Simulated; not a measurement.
BClH2OS, SMILES OB(S)Cl, an atomisation energy

Computed with the DFT code, driven from Python.

`tae_bclh2os.py`:
```python
# -*- coding: utf-8 -*-
"""Energy to split BClH2OS into its atoms."""

from collections import Counter

import dft as az


def energy(molecule, charge=0, unpaired=0):
    calc = (
        molecule.calculation()
        .basis(gaussian="6-31G*")
        .correlation("mp2")
    )
    if charge:
        calc = calc.charge(charge)
    if unpaired:
        calc = calc.spin("collinear", total=unpaired)
    report = calc.run(threads=1, pin="off").report
    if report["published_state_doubts"]:
        print("  doubts:", report["published_state_doubts"])
    return report["free_energy_ev"]

mol = (
    az.Crystal.molecule()
    .atom("O", [0.4832, 0.5124, -1.2924])
    .atom("B", [-0.1268, -0.3651, -0.3179])
    .atom("S", [0.8629, -0.8624, 1.1694])
    .atom("Cl", [-1.7496, -1.0255, -0.5457])
    .atom("H", [0.1749, 1.4497, -1.0007])
    .atom("H", [0.3974, 0.2269, 1.9412])
)

# unpaired electrons of the ground-state atoms
unpaired = {"O": 2, "B": 1, "S": 2, "Cl": 1, "H": 1}
counts = Counter(site.symbol for site in mol.cartesian_sites)
atom_energy = {s: energy(az.Crystal.molecule().atom(s, (0, 0, 0)), 0, unpaired[s]) for s in counts}
whole = energy(mol, 0, 0)
for s, e in atom_energy.items():
    print(f"{s:2s} x{counts[s]}  {e:14.5f} eV")
print(f"BClH2OS: {whole:.5f} eV")
split = sum(counts[s] * e for s, e in atom_energy.items()) - whole
print(f"atomisation energy (no zero-point term): {23.060548 * split:.1f} kcal/mol, {split / sum(counts.values()):.3f} eV an atom")
```

```console
$ python tae_bclh2os.py
O  x1     -2037.58957 eV
B  x1      -668.27674 eV
S  x1    -10817.97849 eV
Cl x1    -12505.05874 eV
H  x2       -13.55761 eV
BClH2OS: -26076.29810 eV
atomisation energy (no zero-point term): 467.7 kcal/mol, 3.380 eV an atom
```

467.7 kcal/mol from the electronic energies, without the zero-point term.

Notes:
- These settings explore the input space; basis and method may be short of convergence.
- The geometry is a force-field or estimated start, not a minimum of this method, and the basis set is short of its limit. All parts are taken at fixed geometry, without zero-point energy.
- In double-zeta sets correlated atomisation energies come out some 10 to 15 % low.
- Timing: 1.4 s on 1 thread of Arm Neoverse V1, with other jobs on the host, peak memory 0.17 GiB.

(A comment or docstring line of the script was reworded after the run, the code is as it ran; lines on the test bed's own set-up are left out of the output.)
